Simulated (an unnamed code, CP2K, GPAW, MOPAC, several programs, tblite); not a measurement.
# Sr2MgSe3: cheap methods against density-functional theory, part 2 of 2

Aim: run Sr2MgSe3 through methods of unlike cost and see what each gets.

Several programs; a static lattice, no spin polarisation.

## (6) PBE/DZVP (small basis, CP2K 2026.2)

A small atomic basis brings errors of its own in gap and pressure, and the grid adds noise to the pressure.

Input file run.inp:

```
&GLOBAL
 PROJECT run
 RUN_TYPE ENERGY_FORCE
 PRINT_LEVEL LOW
&END GLOBAL
&FORCE_EVAL
 METHOD QS
 STRESS_TENSOR ANALYTICAL
 &DFT
  BASIS_SET_FILE_NAME BASIS_MOLOPT
  POTENTIAL_FILE_NAME GTH_POTENTIALS
  &QS
   EXTRAPOLATION USE_GUESS
  &END QS
  &MGRID
   CUTOFF 700
   REL_CUTOFF 50
  &END MGRID
  &XC
   &XC_FUNCTIONAL PBE
   &END XC_FUNCTIONAL
  &END XC
  &KPOINTS
   SCHEME MONKHORST-PACK 5 5 5
   SYMMETRY F
   FULL_GRID F
  &END KPOINTS
  &SCF
   ADDED_MOS 12
   EPS_SCF 1e-6
   MAX_SCF 80
   &DIAGONALIZATION
   &END DIAGONALIZATION
   &MIXING
    METHOD BROYDEN_MIXING
    ALPHA 0.3
   &END MIXING
   &SMEAR
    METHOD FERMI_DIRAC
    ELECTRONIC_TEMPERATURE [K] 232
   &END SMEAR
   &PRINT
    &ITERATION_INFO
    &END ITERATION_INFO
   &END PRINT
  &END SCF
  &PRINT
   &BAND_STRUCTURE
    FILE_NAME bands.bs
    ADDED_MOS 6
    &KPOINT_SET
     UNITS B_VECTOR
     SPECIAL_POINT 0.00000000 0.00000000 0.00000000
     NPOINTS 0
    &END KPOINT_SET
    &KPOINT_SET
     UNITS B_VECTOR
     SPECIAL_POINT 0.00000000 0.00000000 0.50000000
     NPOINTS 0
    &END KPOINT_SET
    &KPOINT_SET
     UNITS B_VECTOR
     SPECIAL_POINT 0.25000000 0.25000000 0.25000000
     NPOINTS 0
    &END KPOINT_SET
    &KPOINT_SET
     UNITS B_VECTOR
     SPECIAL_POINT 0.00000000 0.50000000 0.00000000
     NPOINTS 0
    &END KPOINT_SET
    &KPOINT_SET
     UNITS B_VECTOR
     SPECIAL_POINT 0.50000000 0.50000000 -0.50000000
     NPOINTS 0
    &END KPOINT_SET
    &KPOINT_SET
     UNITS B_VECTOR
     SPECIAL_POINT 0.26458486 0.73541514 -0.26458486
     NPOINTS 0
    &END KPOINT_SET
    &KPOINT_SET
     UNITS B_VECTOR
     SPECIAL_POINT -0.26458486 0.26458486 0.26458486
     NPOINTS 0
    &END KPOINT_SET
    &KPOINT_SET
     UNITS B_VECTOR
     SPECIAL_POINT -0.02916972 0.02916972 0.50000000
     NPOINTS 0
    &END KPOINT_SET
    &KPOINT_SET
     UNITS B_VECTOR
     SPECIAL_POINT 0.50000000 0.50000000 -0.02916972
     NPOINTS 0
    &END KPOINT_SET
    &KPOINT_SET
     UNITS B_VECTOR
     SPECIAL_POINT 0.25000000 0.00000000 0.00000000
     NPOINTS 0
    &END KPOINT_SET
    &KPOINT_SET
     UNITS B_VECTOR
     SPECIAL_POINT 0.00000000 0.25000000 0.00000000
     NPOINTS 0
    &END KPOINT_SET
    &KPOINT_SET
     UNITS B_VECTOR
     SPECIAL_POINT 0.00000000 0.00000000 0.25000000
     NPOINTS 0
    &END KPOINT_SET
    &KPOINT_SET
     UNITS B_VECTOR
     SPECIAL_POINT 0.25000000 0.25000000 0.00000000
     NPOINTS 0
    &END KPOINT_SET
    &KPOINT_SET
     UNITS B_VECTOR
     SPECIAL_POINT 0.25000000 0.00000000 0.25000000
     NPOINTS 0
    &END KPOINT_SET
    &KPOINT_SET
     UNITS B_VECTOR
     SPECIAL_POINT 0.00000000 0.25000000 0.25000000
     NPOINTS 0
    &END KPOINT_SET
   &END BAND_STRUCTURE
  &END PRINT
 &END DFT
 &SUBSYS
  &CELL
   A 9.44759641 0.00000000 0.00000000
   B 7.47328682 5.77988426 0.00000000
   C -8.46044161 -2.88994213 3.05388934
  &END CELL
  &COORD
   SCALED
   Mg -0.00000000 -0.00000000 0.00000000
   Se 0.84340506 0.84340506 -0.00000000
   Sr 0.33521243 0.33521243 -0.00000000
   Se 0.15659494 0.15659494 -0.00000000
   Sr 0.66478757 0.66478757 -0.00000000
   Se 0.50000000 0.50000000 0.00000000
  &END COORD
  &KIND Mg
   BASIS_SET DZVP-MOLOPT-SR-GTH
   POTENTIAL GTH-PBE
  &END KIND
  &KIND Se
   BASIS_SET DZVP-MOLOPT-SR-GTH
   POTENTIAL GTH-PBE
  &END KIND
  &KIND Sr
   BASIS_SET DZVP-MOLOPT-SR-GTH
   POTENTIAL GTH-PBE
  &END KIND
 &END SUBSYS
 &PRINT
  &STRESS_TENSOR
  &END STRESS_TENSOR
  &FORCES
  &END FORCES
 &END PRINT
&END FORCE_EVAL
```

Launch:

```sh
cp2k.psmp -i run.inp
```

What it wrote, shortened:

```text
[...]
 CP2K| version string:                                       CP2K version 2026.2
[...]
                             - Atoms:                                          6
[...]
                             - Spherical basis functions:                     76
[...]
 Number of electrons:                                                         48
[...]
     1 NoMix/Diag. 0.30E+00     1.87839048      -153.7484236222 -1.54E+02
[...]
    14 Broy./Diag. 0.30E+00     0.00000062      -153.4005341498  5.35E-06
  *** SCF run converged in    14 steps ***
[...]
  Overlap energy of the core charge distribution:               0.00000000000005
  Self energy of the core charge distribution:               -323.62392239126279
  Core Hamiltonian energy:                                     82.59677723554880
  Hartree energy:                                             111.37409653623627
  Exchange-correlation energy:                                -23.74748553031066
  Electronic entropic energy:                                  -0.00000000000015
  Fermi energy:                                                 0.17338477143174
  Total energy:                                              -153.40053414978846
  Total energy (extrapolated to T->0):                       -153.40053414978837
[...]
 ENERGY| Total FORCE_EVAL ( QS ) energy [hartree]           -153.400527996358989
 FORCES| Atomic forces [hartree/bohr]
 FORCES|   Atom     x               y               z               |f|
 FORCES|      1  9.36952952E-09 -1.91004665E-08  8.83304902E-11   2.12749549E-08
 FORCES|      2 -1.11565373E-03 -3.81073757E-04 -2.11293825E-04   1.19772515E-03
 FORCES|      3  2.46862267E-04  8.43332712E-05  8.18655994E-06   2.60998275E-04
 FORCES|      4  1.11566065E-03  3.81079415E-04  2.11293821E-04   1.19773339E-03
 FORCES|      5 -2.46873601E-04 -8.43332432E-05 -8.18655142E-06   2.61008985E-04
 FORCES|      6 -4.79028842E-09  1.34907571E-08  6.68594715E-12   1.43159853E-08
 FORCES| Sum     1.58675417E-10  7.59327753E-11  9.93644919E-11
 FORCES| Total atomic force                                       2.02032118E-10
[...]
```

Gap 1.78 eV; pressure 1.6 GPa.

Further single points at scaled volumes (the reference cell, shape and fractional coordinates held; logs not shown):

```
volume (Å³/atom)  energy (meV/atom, from the lowest)
           24.46                                99.8
           26.13                                20.8
           27.79                                 2.6
           29.46                                 0.0
           31.13                                20.7
```

No fit is made from these points.

## (7) PBE/SZV (small basis, CP2K 2026.2)

Input file run.inp:

```
&GLOBAL
 PROJECT run
 RUN_TYPE ENERGY_FORCE
 PRINT_LEVEL LOW
&END GLOBAL
&FORCE_EVAL
 METHOD QS
 STRESS_TENSOR ANALYTICAL
 &DFT
  BASIS_SET_FILE_NAME BASIS_MOLOPT
  POTENTIAL_FILE_NAME GTH_POTENTIALS
  &QS
   EXTRAPOLATION USE_GUESS
  &END QS
  &MGRID
   CUTOFF 700
   REL_CUTOFF 50
  &END MGRID
  &XC
   &XC_FUNCTIONAL PBE
   &END XC_FUNCTIONAL
  &END XC
  &KPOINTS
   SCHEME MONKHORST-PACK 5 5 5
   SYMMETRY F
   FULL_GRID F
  &END KPOINTS
  &SCF
   ADDED_MOS 12
   EPS_SCF 1e-6
   MAX_SCF 80
   &DIAGONALIZATION
   &END DIAGONALIZATION
   &MIXING
    METHOD BROYDEN_MIXING
    ALPHA 0.3
   &END MIXING
   &SMEAR
    METHOD FERMI_DIRAC
    ELECTRONIC_TEMPERATURE [K] 232
   &END SMEAR
   &PRINT
    &ITERATION_INFO
    &END ITERATION_INFO
   &END PRINT
  &END SCF
  &PRINT
   &BAND_STRUCTURE
    FILE_NAME bands.bs
    ADDED_MOS 6
    &KPOINT_SET
     UNITS B_VECTOR
     SPECIAL_POINT 0.00000000 0.00000000 0.00000000
     NPOINTS 0
    &END KPOINT_SET
    &KPOINT_SET
     UNITS B_VECTOR
     SPECIAL_POINT 0.00000000 0.00000000 0.50000000
     NPOINTS 0
    &END KPOINT_SET
    &KPOINT_SET
     UNITS B_VECTOR
     SPECIAL_POINT 0.25000000 0.25000000 0.25000000
     NPOINTS 0
    &END KPOINT_SET
    &KPOINT_SET
     UNITS B_VECTOR
     SPECIAL_POINT 0.00000000 0.50000000 0.00000000
     NPOINTS 0
    &END KPOINT_SET
    &KPOINT_SET
     UNITS B_VECTOR
     SPECIAL_POINT 0.50000000 0.50000000 -0.50000000
     NPOINTS 0
    &END KPOINT_SET
    &KPOINT_SET
     UNITS B_VECTOR
     SPECIAL_POINT 0.26458486 0.73541514 -0.26458486
     NPOINTS 0
    &END KPOINT_SET
    &KPOINT_SET
     UNITS B_VECTOR
     SPECIAL_POINT -0.26458486 0.26458486 0.26458486
     NPOINTS 0
    &END KPOINT_SET
    &KPOINT_SET
     UNITS B_VECTOR
     SPECIAL_POINT -0.02916972 0.02916972 0.50000000
     NPOINTS 0
    &END KPOINT_SET
    &KPOINT_SET
     UNITS B_VECTOR
     SPECIAL_POINT 0.50000000 0.50000000 -0.02916972
     NPOINTS 0
    &END KPOINT_SET
    &KPOINT_SET
     UNITS B_VECTOR
     SPECIAL_POINT 0.25000000 0.00000000 0.00000000
     NPOINTS 0
    &END KPOINT_SET
    &KPOINT_SET
     UNITS B_VECTOR
     SPECIAL_POINT 0.00000000 0.25000000 0.00000000
     NPOINTS 0
    &END KPOINT_SET
    &KPOINT_SET
     UNITS B_VECTOR
     SPECIAL_POINT 0.00000000 0.00000000 0.25000000
     NPOINTS 0
    &END KPOINT_SET
    &KPOINT_SET
     UNITS B_VECTOR
     SPECIAL_POINT 0.25000000 0.25000000 0.00000000
     NPOINTS 0
    &END KPOINT_SET
    &KPOINT_SET
     UNITS B_VECTOR
     SPECIAL_POINT 0.25000000 0.00000000 0.25000000
     NPOINTS 0
    &END KPOINT_SET
    &KPOINT_SET
     UNITS B_VECTOR
     SPECIAL_POINT 0.00000000 0.25000000 0.25000000
     NPOINTS 0
    &END KPOINT_SET
   &END BAND_STRUCTURE
  &END PRINT
 &END DFT
 &SUBSYS
  &CELL
   A 9.44759641 0.00000000 0.00000000
   B 7.47328682 5.77988426 0.00000000
   C -8.46044161 -2.88994213 3.05388934
  &END CELL
  &COORD
   SCALED
   Mg -0.00000000 -0.00000000 0.00000000
   Se 0.84340506 0.84340506 -0.00000000
   Sr 0.33521243 0.33521243 -0.00000000
   Se 0.15659494 0.15659494 -0.00000000
   Sr 0.66478757 0.66478757 -0.00000000
   Se 0.50000000 0.50000000 0.00000000
  &END COORD
  &KIND Mg
   BASIS_SET SZV-MOLOPT-SR-GTH
   POTENTIAL GTH-PBE
  &END KIND
  &KIND Se
   BASIS_SET SZV-MOLOPT-SR-GTH
   POTENTIAL GTH-PBE
  &END KIND
  &KIND Sr
   BASIS_SET SZV-MOLOPT-SR-GTH
   POTENTIAL GTH-PBE
  &END KIND
 &END SUBSYS
 &PRINT
  &STRESS_TENSOR
  &END STRESS_TENSOR
  &FORCES
  &END FORCES
 &END PRINT
&END FORCE_EVAL
```

Launch:

```sh
cp2k.psmp -i run.inp
```

What it wrote, shortened:

```text
[...]
 CP2K| version string:                                       CP2K version 2026.2
[...]
                             - Atoms:                                          6
[...]
                             - Spherical basis functions:                     27
[...]
 Number of electrons:                                                         48
[...]
     1 NoMix/Diag. 0.30E+00     1.79925736      -153.6040615680 -1.54E+02
[...]
    14 Broy./Diag. 0.30E+00     0.00000062      -152.9617330752 -1.77E-06
  *** SCF run converged in    14 steps ***
[...]
  Overlap energy of the core charge distribution:               0.00000000000005
  Self energy of the core charge distribution:               -323.62392239126279
  Core Hamiltonian energy:                                     84.69195097496645
  Hartree energy:                                             110.12704530507247
  Exchange-correlation energy:                                -24.15680696400035
  Electronic entropic energy:                                  -0.00000000000110
  Fermi energy:                                                 0.26309668129528
  Total energy:                                              -152.96173307522525
  Total energy (extrapolated to T->0):                       -152.96173307522471
[...]
 ENERGY| Total FORCE_EVAL ( QS ) energy [hartree]           -152.961728553911115
 FORCES| Atomic forces [hartree/bohr]
 FORCES|   Atom     x               y               z               |f|
 FORCES|      1  2.74380115E-09  1.13538397E-09 -1.03643298E-11   2.96945263E-09
 FORCES|      2 -7.03862947E-03 -2.40419194E-03 -2.01366828E-04   7.44063117E-03
 FORCES|      3  4.20153802E-03  1.43517494E-03 -5.10446765E-06   4.43989582E-03
 FORCES|      4  7.03863165E-03  2.40419145E-03  2.01366831E-04   7.44063308E-03
 FORCES|      5 -4.20153924E-03 -1.43517544E-03  5.10447010E-06   4.43989714E-03
 FORCES|      6 -3.69720721E-09 -1.42310401E-10 -1.58450968E-12   3.69994539E-09
 FORCES| Sum     8.26398965E-12  5.33627616E-12 -6.98081881E-12
 FORCES| Total atomic force                                       1.20623878E-11
[...]
```

Gap 0.83 eV; pressure 6.7 GPa.

Further single points at scaled volumes (the reference cell, shape and fractional coordinates held; logs not shown):

```
volume (Å³/atom)  energy (meV/atom, from the lowest)
           24.46                               299.6
           26.13                               151.0
           27.79                                74.0
           29.46                                22.2
           31.13                                 0.0
```

The lowest point lies at the end of the range, so no fit is made.

## (8) r2SCAN (plane waves, the unnamed code)

Input file input.yaml:

```yaml
crystal:
  lattice:
    - [-2.1594258614, 2.1594258614, 8.9404047889]
    - [2.1594258614, -2.1594258614, 8.9404047889]
    - [2.1594258614, 2.1594258614, -8.9404047889]
  atoms:
    - { symbol: Mg, position: [0.0, 0.0, 0.0] }
    - { symbol: Se, position: [0.8434050603, 0.8434050603, 0.0] }
    - { symbol: Sr, position: [0.3352124349, 0.3352124349, 0.0] }
    - { symbol: Se, position: [0.1565949397, 0.1565949397, 0.0] }
    - { symbol: Sr, position: [0.6647875651, 0.6647875651, 0.0] }
    - { symbol: Se, position: [0.5, 0.5, 0.0] }
kpoints:
  mp_grid: { grid: [8, 8, 8] }
  band_path:
    path:
      - [0.0, 0.0, 0.0]
      - [0.0, 0.0, 0.5]
      - [0.25, 0.25, 0.25]
      - [0.0, 0.5, 0.0]
      - [0.5, 0.5, -0.5]
      - [0.2645848592, 0.7354151408, -0.2645848592]
      - [-0.2645848592, 0.2645848592, 0.2645848592]
      - [-0.0291697183, 0.0291697183, 0.5]
      - [0.5, 0.5, -0.0291697183]
    npoints: 1
hamiltonian:
  xc: r2scan
scf:
  occupations: { method: fixed }
  n_extra_bands: 5
output:
  forces: true
  stress: true
  eigenvalues: true
```

Launch:

```sh
dft run input.yaml --threads 2 --pin off --max-ram 3686MiB --backend cpu --events-out ev --progress --plain --runs-dir out
```

What it wrote, shortened:

```text
Warning: RAYON_NUM_THREADS=2 ignored (pool sized by the plan → 2); use --threads N
[...]
scf.n_extra_bands = 5 over 39 filled bands (N_el = 78.0): the run solves 44 bands
[...]
Pseudopotentials: kind: paw
Pseudopotential: Mg, paw, valence charge 10, recommended cutoff 500 eV (meta_gga), Mg.paw
Pseudopotential: Se, paw, valence charge 16, recommended cutoff 500 eV (meta_gga), Se.paw
Pseudopotential: Sr, paw, valence charge 10, recommended cutoff 500 eV (meta_gga), Sr.paw
Functional definition: r2SCAN
[...]
Crystal: 6 atoms, lattice volume = 166.761 Å³
Basis set: ecut = 500 eV, 4225 PW (Γ), FFT grids on a1+a3, a2+a3, a3, exchange–correlation on 128×128×288 points (64 copies of the dense FFT grid, shifted against one another)
Bands: 44, of which v1, the nominal top of the filled ones, is band 39 counted from 1 (38 counted from 0)
Symmetry: 16 space group operations
[...]
SCF iter   7: F=-25482.813626 eV  HF=-25482.813626 eV  |F-HF|=2.39e-9  |Δ(HF+E_count)|=   1.48e-7  Δρ=3.90e-6  dr2=2.81e-8  dr2_τ=1.47e-9  ethr=1.28e-10  ⟨swp⟩=16.8  Hψ=15561  notcnv=0
[...]
NSCF: frozen V_eff on 9 k-points
SCF converged after 7 iterations
Free energy (F): -25482.813626 eV
[...]
E sigma→0 (E₀):  -25482.813626 eV
Fermi energy:    6.370521 eV
[...]
--- Forces (eV/Å), atoms counted from 1 ---
  atom   1  Mg    -0.00000000     0.00000000     0.00000000
  atom   2  Se     0.00000000    -0.00000000     0.00312247
  atom   3  Sr     0.00000000     0.00000000    -0.00202593
  atom   4  Se     0.00000000     0.00000000    -0.00312247
  atom   5  Sr     0.00000000     0.00000000     0.00202593
  atom   6  Se     0.00000000     0.00000000    -0.00000000
[...]
--- Stress (GPa, compression-positive) ---
        0.002799       0.000000       0.000000
        0.000000       0.002799      -0.000000
        0.000000       0.000000      -0.015913
  P = ⅓ Tr σ = -0.0034 GPa (-0.034 kbar)
--- Band table (eV; the first three rows and the last of 59) ---
[...]
```

Run time: 28 s. Hardware: 2 threads of Arm Neoverse V2, shared host; peak memory 0.92 GiB.

Gap 2.59 eV; pressure 0.0 GPa.

An earlier relaxation at this level, not shown, gives 27.79 Å³ an atom.

Further single points at scaled volumes (its own cell, shape and fractional coordinates held; logs not shown):

```
volume (Å³/atom)  energy (meV/atom, from the lowest)
           26.13                                17.1
           26.96                                 4.0
           27.79                                 0.0
           28.63                                 3.7
           29.46                                13.9
```

A third-order Birch-Murnaghan fit gives V₀ = 27.79 Å³ an atom and B₀ = 49 GPa, with shape and fractional coordinates held.

## (9) GLLB-SC (GPAW): no result

Input file run.py:

```python
import json
from ase import Atoms
from gpaw import GPAW, PW, FermiDirac

atoms = Atoms(['Mg', 'Se', 'Sr', 'Se', 'Sr', 'Se'],
              cell=[[-2.15942586, 2.15942586, 8.94040479], [2.15942586, -2.15942586, 8.94040479], [2.15942586, 2.15942586, -8.94040479]],
              scaled_positions=[[0.0, 0.0, 0.0], [0.84340506, 0.84340506, 0.0], [0.335212435, 0.335212435, 0.0], [0.15659494, 0.15659494, 0.0], [0.664787565, 0.664787565, 0.0], [0.5, 0.5, 0.0]],
              pbc=True)
calc = GPAW(mode=PW(400), xc='GLLBSC', kpts={'size': (6, 6, 6), 'gamma': True},
            occupations=FermiDirac(0.02), maxiter=100, legacy_gpaw=True, txt='gpaw.txt')
atoms.calc = calc
res = {'energy': atoms.get_potential_energy(force_consistent=True)}
res['electrons'] = calc.get_number_of_electrons()
res['k'] = calc.get_ibz_k_points().tolist()
res['levels'] = [calc.get_eigenvalues(kpt=i).tolist() for i in range(len(res['k']))]
points = [[0.0, 0.0, 0.0], [0.0, 0.0, 0.5], [0.25, 0.25, 0.25], [0.0, 0.5, 0.0], [0.5, 0.5, -0.5], [0.264585, 0.735415, -0.264585], [-0.264585, 0.264585, 0.264585], [-0.02917, 0.02917, 0.5], [0.5, 0.5, -0.02917]]
bands = calc.fixed_density(kpts=points, symmetry='off', nbands=round(res['electrons']) // 2 + 6, convergence={'bands': -2}, txt='bands.txt')
res['points'] = [bands.get_eigenvalues(kpt=i).tolist() for i in range(len(points))]
homo, lumo = bands.get_homo_lumo()
potential = calc.hamiltonian.xc.response.calculate_discontinuity_potential(homo, lumo)
res['discontinuity'] = bands.hamiltonian.xc.response.calculate_discontinuity(potential)
json.dump(res, open('results.json', 'w'))
print('free energy (eV):', round(res['energy'], 5))
```

Launch:

```sh
python run.py
```

What it wrote:

```text
[... start of the log left out ...]
   3 Se     0.000000   -0.000000    2.800044    ( 0.0000,  0.0000,  0.0000)
   4 Sr     0.000000   -0.000000   11.886940    ( 0.0000,  0.0000,  0.0000)
   5 Se     0.000000    0.000000    8.940405    ( 0.0000,  0.0000,  0.0000)

Unit cell:
           periodic     x           y           z      points  spacing
  1. axis:    yes   -2.159426    2.159426    8.940405    45     0.0933
  2. axis:    yes    2.159426   -2.159426    8.940405    45     0.0933
  3. axis:    yes    2.159426    2.159426   -8.940405    45     0.0679

  Lengths:   9.447596   9.447596   9.447596
  Angles:  153.574348 153.574348  37.718579

Effective grid spacing dv^(1/3) = 0.1223

iter:   1   -30.298651
iter:   2   -32.174845   -0.86  -1.12
iter:   3   -31.025300   -1.90  -1.03
iter:   4   -27.743291   -1.23  -1.11
iter:   5   -27.480060   -2.39  -1.69
iter:   6   -27.232042   -2.67  -1.92
iter:   7   -27.166144   -3.05  -2.15
iter:   8   -27.174263   -3.33  -2.35
iter:   9   -27.189902c  -3.52  -2.30
iter:  10   -27.200510   -3.95  -2.37
iter:  11   -27.194578c  -4.48  -2.40
iter:  12   -27.229747   -4.11  -2.38
iter:  13   -27.251005   -3.75  -2.54
iter:  14   -27.232297c  -4.25  -2.67
iter:  15   -27.225489   -5.02  -2.99
iter:  16   -27.224860c  -5.15  -3.05
iter:  17   -27.228197c  -5.81  -3.21
```

The run met its time limit.

## (10) All methods side by side

Run the same way but not shown above: coarse PBE, PBE.

Gap and time are those of the single point on the reference cell; the volume comes from each method's relaxation, or else from its energy curve; the modulus is at fixed shape. Times are rough (shared host).

```
           method                 kind  gap (eV)  volume (Å³/atom)  B₀ (GPa)  atoms computed  CPU time
              PM6       semi-empirical         –                 –         –              48         –
              PM7       semi-empirical         –                 –         –              48         –
GFN1-xTB (tblite)        tight binding         –                 –         –              48         –
GFN2-xTB (tblite)        tight binding      0.71                 –         –              48         –
         PBE/DZVP          small basis      1.78                 –         –               6         –
          PBE/SZV          small basis      0.83                 –         –               6         –
       coarse PBE  low cutoff and mesh      1.87             28.10        44               6       4 s
              PBE          plane waves      1.88             28.17        45               6      27 s
           r2SCAN          plane waves      2.59             27.79        49               6      55 s
```

## (11) Summary of results

This closing draws on all 2 parts.

```
                                      quantity                                                value
                                        r2SCAN                gap 2.59 eV, 27.79 Å³/atom, B₀ 49 GPa
gap: nearest and farthest of the other methods  coarse PBE (-0.71 eV), GFN2-xTB (tblite) (-1.88 eV)
```

What this shows: For the gap, of the 4 methods compared (full PBE left aside), coarse PBE comes nearest to r2SCAN and GFN2-xTB (tblite) is farthest. A minimal basis or a coarse cutoff and mesh shifts results by its own error, so closeness to r2SCAN can be chance. Cluster runs see only the k-points that fold onto the zone centre, so their gaps can miss the band edges. GFN1-xTB (tblite), PM7, PM6 ended in an unphysical state and are left out of the comparison. No volume is given for GFN2-xTB (tblite), PBE/DZVP, PBE/SZV, which can hide a larger miss. r2SCAN is a yardstick, not the truth: it usually gives gaps below the measured ones.
